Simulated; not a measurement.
# HfO2 (1T sheet): nanoribbons, part 2 of 4

This session works out how edge energy and gap follow a ribbon's edge and width, starting from HfO2 (1T sheet); the parent structure is relaxed first.

DFT PBEsol, scalar-relativistic, plane waves, PAW. Earlier steps stand in the parts before.

**3. Rough relaxation on the coarse mesh**

Input file input.yaml:

```yaml
crystal:
  lattice:
    - [3.160233, 0.0, 0.0]
    - [-1.580117, 2.736842, 0.0]
    - [0.0, 0.0, 18.0]
  atoms:
    - { symbol: Hf, position: [0.33333333, 0.66666667, 0.5] }
    - { symbol: O, position: [0.66666667, 0.33333333, 0.57231621] }
    - { symbol: O, position: [0.0, 0.0, 0.42768379] }
  periodic: [true, true, false]
basis:
  ecutwfc: 420
kpoints:
  mp_grid: { grid: [6, 6, 1] }
hamiltonian:
  xc: pbesol
scf:
  occupations: { method: gaussian, width: 0.1 }
output:
  forces: true
  stress: true
  eigenvalues: true
relax:
  adjacent_minimum: "off"
  f_tol: 0.05
  max_steps: 80
  cell: { stress_2d_tol: 0.02 }
```

Run with:

```
> dft run input.yaml --threads 4 --pin off --max-ram 11264MiB --backend cpu --events-out ev --progress --plain --runs-dir out
```

What it wrote:

```text
Warning: crystal.periodic: the lattice vector that does not repeat stood 0.000° off the slab's normal, 18.000 Å along it as the deck builds it. The run solves the slab on a vector along the normal, 29.007 Å long, with every atom where it was (on the deck's vector they left 15.40 Å outside them, and the widest stretch free of ions among them is 1.30 Å). A fractional position that the run reports is one of the run's cell, which starts as this one, and not of the deck's: it goes into a deck with that cell's vectors. The slab on that cell runs as it stands in a deck that lists each atom with its symbol and moment, types crystal.periodic and leaves out crystal.checkpoint, crystal.saddle_side, crystal.structure_sha256, crystal.space_group, crystal.setting, crystal.reduce_to_primitive, crystal.supercell, crystal.defects and each atom's wyckoff. Where those keys changed the vectors of the plane, lay the indices of each lattice_plane and lattice_line anew on these rows. Along the normal they count this vector already. An outside_sphere can name other atoms there (type this run's as sites). In the order of the run's atom list the slab is: crystal.lattice: [[3.160233, 0.0, 0.0], [-1.580117, 2.736842, 0.0], [0.0, -0.0, 29.00676712]]; position: [0.3333333299999999, 0.66666667, 0.3102724258366094]; position: [0.6666666699999999, 0.33333333, 0.3551478776446288]; position: [0.0, 0.0, 0.2653969740285901];
Warning: RAYON_NUM_THREADS=4 ignored (pool sized by the plan → 4); use --threads N
crystal.periodic: the lattice vector that does not repeat stood 0.000° off the slab's normal, 18.000 Å along it as the deck builds it. The run solves the slab on a vector along the normal, 29.007 Å long, with every atom where it was (on the deck's vector they left 15.40 Å outside them, and the widest stretch free of ions among them is 1.30 Å). A fractional position that the run reports is one of the run's cell, which starts as this one, and not of the deck's: it goes into a deck with that cell's vectors. The slab on that cell runs as it stands in a deck that lists each atom with its symbol and moment, types crystal.periodic and leaves out crystal.checkpoint, crystal.saddle_side, crystal.structure_sha256, crystal.space_group, crystal.setting, crystal.reduce_to_primitive, crystal.supercell, crystal.defects and each atom's wyckoff. Where those keys changed the vectors of the plane, lay the indices of each lattice_plane and lattice_line anew on these rows. Along the normal they count this vector already. An outside_sphere can name other atoms there (type this run's as sites). In the order of the run's atom list the slab is: crystal.lattice: [[3.160233, 0.0, 0.0], [-1.580117, 2.736842, 0.0], [0.0, -0.0, 29.00676712]]; position: [0.3333333299999999, 0.66666667, 0.3102724258366094]; position: [0.6666666699999999, 0.33333333, 0.3551478776446288]; position: [0.0, 0.0, 0.2653969740285901];
Engine: dft, aarch64-unknown-linux-gnu
Pseudopotentials: kind: paw
Pseudopotential: Hf, paw, valence charge 26, recommended cutoff 420 eV (normal), Hf.paw
Pseudopotential: O, paw, valence charge 6, recommended cutoff 420 eV (normal), O.paw
Functional definition: PBEsol
  exchange = pbesol_x
  correlation = pbesol_c
Crystal: 3 atoms, lattice volume = 250.881 Å³
Basis set: ecut = 420 eV, 4825 PW (Γ), exchange–correlation on 48×48×400 points (8 copies of the dense FFT grid, shifted against one another)
Bands: 23, of which v1, the nominal top of the filled ones, is band 19 counted from 1 (18 counted from 0)
Symmetry: 12 space group operations
Space group: P-3m1 (ITA 164), of the structure as read, at distance tolerance 6.3e-5 Å
k-points: 7 of 36
Non-local potential: Hf, projectors of the file, l = 0: 3, l = 1: 2, l = 2: 2, l = 3: 3
Non-local potential: O, projectors of the file, l = 0: 2, l = 1: 2, l = 2: 1
PAW form: soft (Blöchl's): semilocal exchange-correlation on the pseudo side does not see the compensation charge
PAW frozen core: Hf, regenerated for the run's functional, and the local potential with it (the file was generated under x = pbe(κ = 0.804, μ = 0.2195149727645171), c = pbe(β = 0.06672455060314922))
PAW frozen core: O, regenerated for the run's functional, and the local potential with it (the file was generated under x = pbe(κ = 0.804, μ = 0.2195149727645171), c = pbe(β = 0.06672455060314922))
PAW one-centre angular grid: Hf, 590 points (default); XC on 64 Gauss nodes
PAW one-centre angular grid: O, 110 points (default); XC on 64 Gauss nodes
Initial density: superposition of atomic densities (neutral atoms: chi_scale 0, normalization atom), corrected by the library's trained network
Initial wavefunctions: pseudopotential atomic-orbital guess
Functional: x = pbesol(κ = 0.804, μ = 0.12345679012345678), c = pbesol(β = 0.046)
SCF iter   1: F=—  HF=-16722.910929 eV  |F-HF|=—  |Δ(HF+E_count)|=         —  Δρ=9.31e-3  dr2=2.62e-1  ethr=1.77e-3  ⟨swp⟩=11.3  Hψ=1125  notcnv=0
preconditioner: auto → Resta (q_TF=auto, 1.992 Å⁻¹)  ε∞=1.7  [insulator: Δε(μ)=2.561 eV  Ē_g=16.995 eV  σ=0.100 eV  W_gap=1.00  n_scr=18 (ndim 8)  ℏωp=14.1 eV  f_vac=0.816  D(μ)=0.00/eV (n_scr^D=0)  ε∞_Penn≈1.7  vacuum switching on, ρ_ref=2.1e-2 e/Å³]
SCF iter   2: F=—  HF=-16722.910131 eV  |F-HF|=—  |Δ(HF+E_count)|=   7.98e-4  Δρ=9.21e-3  dr2=2.37e-1  ethr=6.90e-4  ⟨swp⟩=3.1  Hψ=403  notcnv=0
SCF iter   3: F=—  HF=-16722.862911 eV  |F-HF|=—  |Δ(HF+E_count)|=   4.72e-2  Δρ=6.70e-4  dr2=7.56e-4  ethr=6.23e-4  ⟨swp⟩=3.0  Hψ=361  notcnv=0
SCF iter   4: F=—  HF=-16722.863685 eV  |F-HF|=—  |Δ(HF+E_count)|=   7.74e-4  Δρ=2.58e-4  dr2=1.19e-4  ethr=1.99e-6  ⟨swp⟩=4.0  Hψ=440  notcnv=0
SCF iter   5: F=—  HF=-16722.863826 eV  |F-HF|=—  |Δ(HF+E_count)|=   1.41e-4  Δρ=8.00e-5  dr2=8.15e-6  ethr=3.12e-7  ⟨swp⟩=3.0  Hψ=290  notcnv=0
SCF iter   6: F=—  HF=-16722.863686 eV  |F-HF|=—  |Δ(HF+E_count)|=   1.41e-4  Δρ=2.83e-5  dr2=1.26e-6  ethr=2.15e-8  ⟨swp⟩=3.1  Hψ=375  notcnv=0
SCF iter   7: F=-16722.863686 eV  HF=-16722.863686 eV  |F-HF|=8.43e-9  |Δ(HF+E_count)|=   2.09e-7  Δρ=7.11e-6  dr2=5.51e-8  ethr=2.63e-10  ⟨swp⟩=11.4  Hψ=1303  notcnv=0
SCF 1 converged in 7 iterations: F = -16722.863686 eV  dr2 = 5.51e-8
relax step   1: F+E_penalty+E_count = -16722.86368558 eV  Δ(F+E_penalty+E_count) = +0.000e0 eV  max|allowed force component| = 4.635e0 eV/Å  Δτ_max = 0.0000 Å  P = -5.363 N/m  Ω = 250.881 Å³  fix = [c, alpha, beta]  reactions: c -0.000 N/m  (7 SCF iters, dr2 threshold 1.00e-7 eV, accepted)
Crystal: 3 atoms, lattice volume = 251.195 Å³
Initial density: handed on by an earlier stage of this run
Initial wavefunctions: those handed on with the density
iter 1 solved again at ethr=1.15e-3 eV; its pass at ethr=3.10e-3 eV (dr2=4.39e-1 eV) is discarded
SCF iter   1: F=—  HF=-16724.363667 eV  |F-HF|=—  |Δ(HF+E_count)|=         —  Δρ=1.29e-2  dr2=4.46e-1  ethr=1.15e-3  ⟨swp⟩=1.9  Hψ=1233  notcnv=0
preconditioner: auto → Resta (q_TF=auto, 1.992 Å⁻¹)  ε∞=1.6  [insulator: Δε(μ)=4.191 eV  Ē_g=17.710 eV  σ=0.100 eV  W_gap=1.00  n_scr=18 (ndim 8)  ℏωp=14.1 eV  f_vac=0.826  D(μ)=0.00/eV (n_scr^D=0)  ε∞_Penn≈1.6  vacuum switching on, ρ_ref=2.3e-2 e/Å³]
SCF iter   2: F=—  HF=-16724.195128 eV  |F-HF|=—  |Δ(HF+E_count)|=   1.69e-1  Δρ=3.58e-3  dr2=4.18e-2  ethr=1.15e-3  ⟨swp⟩=3.7  Hψ=362  notcnv=0
SCF iter   3: F=—  HF=-16724.189423 eV  |F-HF|=—  |Δ(HF+E_count)|=   5.71e-3  Δρ=2.52e-3  dr2=1.51e-2  ethr=1.10e-4  ⟨swp⟩=3.3  Hψ=392  notcnv=0
SCF iter   4: F=—  HF=-16724.186108 eV  |F-HF|=—  |Δ(HF+E_count)|=   3.31e-3  Δρ=8.60e-4  dr2=6.45e-4  ethr=3.97e-5  ⟨swp⟩=2.7  Hψ=300  notcnv=0
SCF iter   5: F=—  HF=-16724.186134 eV  |F-HF|=—  |Δ(HF+E_count)|=   2.54e-5  Δρ=2.27e-4  dr2=6.72e-5  ethr=1.70e-6  ⟨swp⟩=3.6  Hψ=369  notcnv=0
SCF iter   6: F=—  HF=-16724.186061 eV  |F-HF|=—  |Δ(HF+E_count)|=   7.31e-5  Δρ=5.81e-5  dr2=5.10e-6  ethr=1.77e-7  ⟨swp⟩=3.4  Hψ=374  notcnv=0
SCF iter   7: F=—  HF=-16724.186060 eV  |F-HF|=—  |Δ(HF+E_count)|=   7.56e-7  Δρ=1.69e-5  dr2=4.20e-7  ethr=1.34e-8  ⟨swp⟩=3.4  Hψ=408  notcnv=0
SCF iter   8: F=-16724.186060 eV  HF=-16724.186060 eV  |F-HF|=1.48e-8  |Δ(HF+E_count)|=   2.34e-7  Δρ=3.06e-6  dr2=1.95e-8  ethr=7.89e-10  ⟨swp⟩=13.0  Hψ=1040  notcnv=0
SCF 2 converged in 8 iterations: F = -16724.186060 eV  dr2 = 1.95e-8
relax step   2: F+E_penalty+E_count = -16724.18605956 eV  Δ(F+E_penalty+E_count) = -1.322e0 eV  max|allowed force component| = 1.999e0 eV/Å  Δτ_max = 0.1949 Å  P = -1.161 N/m  Ω = 251.195 Å³  energy of the carried Pulay correction = -2.356e-4 eV  fix = [c, alpha, beta]  reactions: c -0.000 N/m  (8 SCF iters, dr2 threshold 3.00e-7 eV, accepted)
Crystal: 3 atoms, lattice volume = 256.864 Å³
Basis set: ecut = 420 eV, 5077 PW (Γ), exchange–correlation on 48×48×400 points (8 copies of the dense FFT grid, shifted against one another)
iter 1 solved again at ethr=8.12e-4 eV; its pass at ethr=3.10e-3 eV (dr2=3.08e-1 eV) is discarded
SCF iter   1: F=—  HF=-16724.562659 eV  |F-HF|=—  |Δ(HF+E_count)|=         —  Δρ=9.07e-3  dr2=3.09e-1  ethr=8.12e-4  ⟨swp⟩=2.0  Hψ=1238  notcnv=0
preconditioner: auto → Resta (q_TF=auto, 1.984 Å⁻¹)  ε∞=1.6  [insulator: Δε(μ)=5.101 eV  Ē_g=17.933 eV  σ=0.100 eV  W_gap=1.00  n_scr=18 (ndim 8)  ℏωp=13.9 eV  f_vac=0.834  D(μ)=0.00/eV (n_scr^D=0)  ε∞_Penn≈1.6  vacuum switching on, ρ_ref=2.3e-2 e/Å³]
SCF iter   2: F=—  HF=-16724.440881 eV  |F-HF|=—  |Δ(HF+E_count)|=   1.22e-1  Δρ=2.47e-3  dr2=2.35e-2  ethr=8.12e-4  ⟨swp⟩=4.0  Hψ=305  notcnv=0
SCF iter   3: F=—  HF=-16724.436516 eV  |F-HF|=—  |Δ(HF+E_count)|=   4.37e-3  Δρ=1.27e-3  dr2=3.55e-3  ethr=6.18e-5  ⟨swp⟩=3.1  Hψ=388  notcnv=0
SCF iter   4: F=—  HF=-16724.435659 eV  |F-HF|=—  |Δ(HF+E_count)|=   8.57e-4  Δρ=5.39e-4  dr2=2.78e-4  ethr=9.34e-6  ⟨swp⟩=3.1  Hψ=324  notcnv=0
SCF iter   5: F=—  HF=-16724.435548 eV  |F-HF|=—  |Δ(HF+E_count)|=   1.11e-4  Δρ=1.38e-4  dr2=2.52e-5  ethr=7.32e-7  ⟨swp⟩=3.1  Hψ=361  notcnv=0
SCF iter   6: F=—  HF=-16724.435552 eV  |F-HF|=—  |Δ(HF+E_count)|=   4.05e-6  Δρ=3.10e-5  dr2=1.64e-6  ethr=6.64e-8  ⟨swp⟩=3.0  Hψ=349  notcnv=0
SCF iter   7: F=—  HF=-16724.435552 eV  |F-HF|=—  |Δ(HF+E_count)|=   2.86e-9  Δρ=9.00e-6  dr2=1.19e-7  ethr=7.89e-10  ⟨swp⟩=14.0  Hψ=1204  notcnv=0
SCF iter   8: F=-16724.435551 eV  HF=-16724.435551 eV  |F-HF|=1.63e-8  |Δ(HF+E_count)|=   9.75e-8  Δρ=2.44e-6  dr2=1.26e-8  ethr=3.14e-10  ⟨swp⟩=5.9  Hψ=712  notcnv=0
SCF 3 converged in 8 iterations: F = -16724.435551 eV  dr2 = 1.26e-8
relax step   3: F+E_penalty+E_count = -16724.43555146 eV  Δ(F+E_penalty+E_count) = -2.495e-1 eV  max|allowed force component| = 4.740e-1 eV/Å  Δτ_max = 0.1574 Å  P = +2.654 N/m  Ω = 256.864 Å³  energy of the carried Pulay correction = -4.446e-3 eV  fix = [c, alpha, beta]  reactions: c +0.000 N/m  (8 SCF iters, dr2 threshold 3.00e-7 eV, accepted)
[... 11 lines left out ...]
relax step   4: F+E_penalty+E_count = -16724.44833812 eV  Δ(F+E_penalty+E_count) = -1.279e-2 eV  max|allowed force component| = 5.537e-2 eV/Å  Δτ_max = 0.0170 Å  P = -0.570 N/m  Ω = 260.880 Å³  energy of the carried Pulay correction = -7.372e-3 eV  fix = [c, alpha, beta]  reactions: c -0.000 N/m  (6 SCF iters, dr2 threshold 3.00e-7 eV, accepted)
[... 10 lines left out ...]
relax step   5: F+E_penalty+E_count = -16724.44966820 eV  Δ(F+E_penalty+E_count) = -1.330e-3 eV  max|allowed force component| = 2.623e-3 eV/Å  Δτ_max = 0.0001 Å  P = -0.020 N/m  Ω = 259.907 Å³  energy of the carried Pulay correction = -6.667e-3 eV  fix = [c, alpha, beta]  reactions: c -0.000 N/m  (5 SCF iters, dr2 threshold 3.00e-7 eV, accepted)
[... 12 lines left out ...]
relax step   6: F+E_penalty+E_count = -16724.45786647 eV  Δ(F+E_penalty+E_count) = -8.198e-3 eV  max|allowed force component| = 9.312e-4 eV/Å  Δτ_max = 0.0000 Å  P = +0.146 N/m  Ω = 259.907 Å³  fix = [c, alpha, beta]  reactions: c +0.000 N/m  stress off target by 1.46e-1 N/m on what of the cell is left free  SCF on the basis re-selected at this cell (its energy is not comparable with the rows above)  (8 SCF iters)
[... 10 lines left out ...]
relax step   7: F+E_penalty+E_count = -16724.45767527 eV  Δ(F+E_penalty+E_count) = +1.912e-4 eV  max|allowed force component| = 2.833e-4 eV/Å  Δτ_max = 0.0011 Å  P = +0.005 N/m  Ω = 260.261 Å³  energy of the carried Pulay correction = -2.499e-4 eV  fix = [c, alpha, beta]  reactions: c +0.000 N/m  (5 SCF iters, dr2 threshold 3.36e-8 eV, accepted)
iter 1 solved again at ethr=2.92e-7 eV; its pass at ethr=3.10e-3 eV (dr2=1.11e-4 eV) is discarded
SCF iter   1: F=—  HF=-16724.457953 eV  |F-HF|=—  |Δ(HF+E_count)|=         —  Δρ=1.00e-5  dr2=2.05e-8  ethr=2.92e-7  ⟨swp⟩=5.9  Hψ=1839  notcnv=0
eigensolver tolerance schedule: the retry pair's looser diagonalisation over-reported the residual by 5393.77 of it (diagonalisation noise at 1.03 of the residual, at the tolerance the schedule requests for it); recorded, not acted on — ethr = c·dr2/N_el stays at c = 1.0e-1
preconditioner: auto → Resta (q_TF=auto, 1.980 Å⁻¹)  ε∞=1.6  [insulator: Δε(μ)=4.858 eV  Ē_g=17.696 eV  σ=0.100 eV  W_gap=1.00  n_scr=18 (ndim 8)  ℏωp=13.8 eV  f_vac=0.833  D(μ)=0.00/eV (n_scr^D=0)  ε∞_Penn≈1.6  vacuum switching on, ρ_ref=2.3e-2 e/Å³]
SCF iter   2: F=—  HF=-16724.457918 eV  |F-HF|=—  |Δ(HF+E_count)|=   3.52e-5  Δρ=4.94e-6  dr2=7.50e-9  ethr=5.41e-11  ⟨swp⟩=6.1  Hψ=685  notcnv=0
SCF iter   3: F=—  HF=-16724.457941 eV  |F-HF|=—  |Δ(HF+E_count)|=   2.31e-5  Δρ=2.25e-6  dr2=1.56e-9  ethr=1.97e-11  ⟨swp⟩=3.6  Hψ=341  notcnv=0
SCF iter   4: F=—  HF=-16724.457951 eV  |F-HF|=—  |Δ(HF+E_count)|=   9.84e-6  Δρ=4.27e-7  dr2=2.98e-10  ethr=4.11e-12  ⟨swp⟩=3.7  Hψ=348  notcnv=0
SCF iter   5: F=—  HF=-16724.457951 eV  |F-HF|=—  |Δ(HF+E_count)|=   3.41e-7  Δρ=8.97e-8  dr2=8.60e-12  ethr=1.00e-12  ⟨swp⟩=3.4  Hψ=325  notcnv=0
SCF iter   6: F=-16724.457951 eV  HF=-16724.457951 eV  |F-HF|=6.26e-10  |Δ(HF+E_count)|=   8.54e-8  Δρ=1.72e-8  dr2=5.11e-13  ethr=1.00e-12  ⟨swp⟩=16.9  Hψ=1326  notcnv=0
SCF 8 converged in 6 iterations: F = -16724.457951 eV  dr2 = 5.11e-13
relax step   8: F+E_penalty+E_count = -16724.45795105 eV  Δ(F+E_penalty+E_count) = -2.758e-4 eV  max|allowed force component| = 2.467e-4 eV/Å  Δτ_max = 0.0000 Å  P = +0.007 N/m  Ω = 260.261 Å³  fix = [c, alpha, beta]  reactions: c +0.000 N/m  stress off target by 7.49e-3 N/m on what of the cell is left free  SCF on the basis re-selected at this cell (its energy is not comparable with the rows above)  (6 SCF iters)
basis re-selected at this cell: Δ(F+E_penalty+E_count) = -2.758e-4 eV, ΔP = +0.003 N/m vs the last step (what re-selecting the basis moved, of the pressure what is left beyond the Pulay correction that the steps carried, after the strain that the cell walked since its last selection, with what the two solves' SCF thresholds leave and, on support functions, any second-order correction that the steps lacked; it is no measure of the basis error at this ecutwfc). This SCF's stress stands 7.49e-3 N/m from its target on what of the cell is left free (relax.cell.stress_2d_tol is 2.00e-2 N/m) and its largest allowed force component is 2.47e-4 eV/Å (relax.f_tol is 5.00e-2 eV/Å): within both
SCF converged after 6 iterations
Free energy (F): -16724.457951 eV
Harris-Foulkes:  -16724.457951 eV  (|F-HF|=6.26e-10)
Internal energy: -16724.457951 eV  (E = F + TS)
E sigma→0 (E₀):  -16724.457951 eV
Fermi energy:    -5.485676 eV
--- Per-component energies (eV) ---
  E_band       = -816.325852
  E_kinetic    = 770.570106
  E_local      = -99471.217724  (includes V_loc(G=0)·N_el)
  E_nonlocal   = -1140.486447
  E_hartree    = 49063.743370
  E_xc         = -442.809695
  E_vxc        = -452.120722  (∫ρ·V_xc dr)
  E_paw        = -7111.822824  (= ΣΔE_a)
  E_vpaw       = 1349.437180  (= ΣTr[D̂ρ^β])
  E_aug_tail   = 0.004929  (compensation charges beyond the density's cutoff)
  E_ewald      = 41606.238667
  E_core_change = 1.321667  (= ΣΔE_core)
  E_smearing   = -0.000000  (= −TS)
  E_closure    = 0.000000  (closes the sum)
  Σ components = -16724.457951   (vs F -16724.457951, Δ=0.00e0)
--- Forces (eV/Å), atoms counted from 1 ---
  atom   1  Hf     0.00000000     0.00000000     0.00000000
  atom   2  O      0.00000000    -0.00000000    -0.00024675
  atom   3  O     -0.00000000     0.00000000     0.00024675
  max |Σ_I F_I| component: 4.63e-18 eV/Å
--- 2D stress c σ (N/m, compression-positive) ---
        0.007492       0.000000       0.000000
        0.000000       0.007492      -0.000000
        0.000000      -0.000000       0.000000
  P = ½ c Tr σ = 0.0075 N/m
--- Band table (eV; the first three rows and the last of 7) ---
  k-point 0: bands = ["-67.8293", "-36.7725", "-36.2842", "-36.2842", "-25.0231", "-23.1910", "-17.6836", "-17.6836", "-17.6772", "-17.6361", "-17.6361", "-17.5520", "-17.5025", "-11.6159", "-11.6159", "-11.2628", "-8.5520", "-8.1146", "-8.1146", "-2.7535", "-2.7535", "-2.3114", "-0.4653"]
  k-point 1: bands = ["-67.8191", "-36.7256", "-36.5218", "-36.3262", "-24.5961", "-23.4198", "-17.6716", "-17.6706", "-17.6686", "-17.6480", "-17.6382", "-17.5724", "-17.5377", "-11.4831", "-11.2771", "-10.9561", "-9.1253", "-8.4762", "-8.1818", "-2.8242", "-2.1383", "-1.6549", "-0.2424"]
  k-point 2: bands = ["-67.7985", "-36.9665", "-36.6210", "-36.4090", "-24.1601", "-23.4430", "-17.6731", "-17.6642", "-17.6466", "-17.6443", "-17.6197", "-17.6024", "-17.5760", "-11.7564", "-10.7009", "-10.4978", "-9.4608", "-8.8751", "-8.0527", "-2.9502", "-1.5557", "-1.1073", "0.5261"]
  k-point 6: bands = ["-67.7831", "-36.8852", "-36.8852", "-36.5510", "-23.6334", "-23.6334", "-17.6729", "-17.6665", "-17.6665", "-17.6425", "-17.5990", "-17.5893", "-17.5893", "-10.8866", "-10.8612", "-10.8612", "-9.0594", "-9.0594", "-8.5687", "-2.8126", "-1.4405", "-1.4405", "2.3675"]
--- Relaxed structure (6 steps of the walk, 6 accepted, 2 SCFs on fresh bases) ---
  F+E_penalty+E_count = -16724.45795105 eV   max|allowed force component| = 2.467e-4 eV/Å   (the final SCF, on the basis selected at the relaxed cell)
  cell:  # Å, volume = 260.2610 Å³
    - [3.2187674263194666, 2.9402203257972406e-7, -1.865209136938247e-81]
    - [-1.6093839677902828, 2.7875342130554985, 3.798670769684489e-81]
    - [-1.7120160578671797e-80, 3.0376364313204815e-80, 29.00676712]
  atoms:
    - { symbol: Hf, position: [0.3333333333333333, 0.6666666666666665, 0.3102724258366094] }
    - { symbol: O, position: [0.6666666666666667, 0.3333333333333333, 0.34354633343458263] }
    - { symbol: O, position: [4.550450264107698e-18, 2.27522477207641e-18, 0.2769985182386363] }
```

Run time: 7.1 s. Hardware: 4 threads of Arm Neoverse V2, shared host; peak memory 0.54 GiB.

The steps of the relaxation:

```
step  E - E(step 1) (eV/cell)  largest force component (eV/Å)  pressure (GPa)  volume (Å³)
   1                   0.0000                          4.6350             n/a       250.88
   2                  -1.3224                          1.9993             n/a       251.19
   3                  -1.5719                          0.4740             n/a       256.86
   4                  -1.5847                          0.0554             n/a       260.88
   5                  -1.5860                          0.0026             n/a       259.91
   6                  -1.5942                          0.0009             n/a       259.91
   7                  -1.5940                          0.0003             n/a       260.26
   8                  -1.5943                          0.0002             n/a       260.26
```

Step 1 is the start. Steps 6, 8 each repeat the geometry before them on a plane-wave basis chosen anew, so the energy can jump there without any move.

|  | before | after | change |
| --- | --- | --- | --- |
| a (Å) | 3.160 | 3.219 | +1.9 % |
| b (Å) | 3.160 | 3.219 | +1.9 % |
| shortest distance (Å) | 2.241 | 2.094 | -6.6 % |
| space group (0.01 Å) | P-3m1 | P-3m1 | same |

The run keeps the 12 symmetry operations of the start, so it could not have lowered the symmetry.

[end of part 2 of 4]
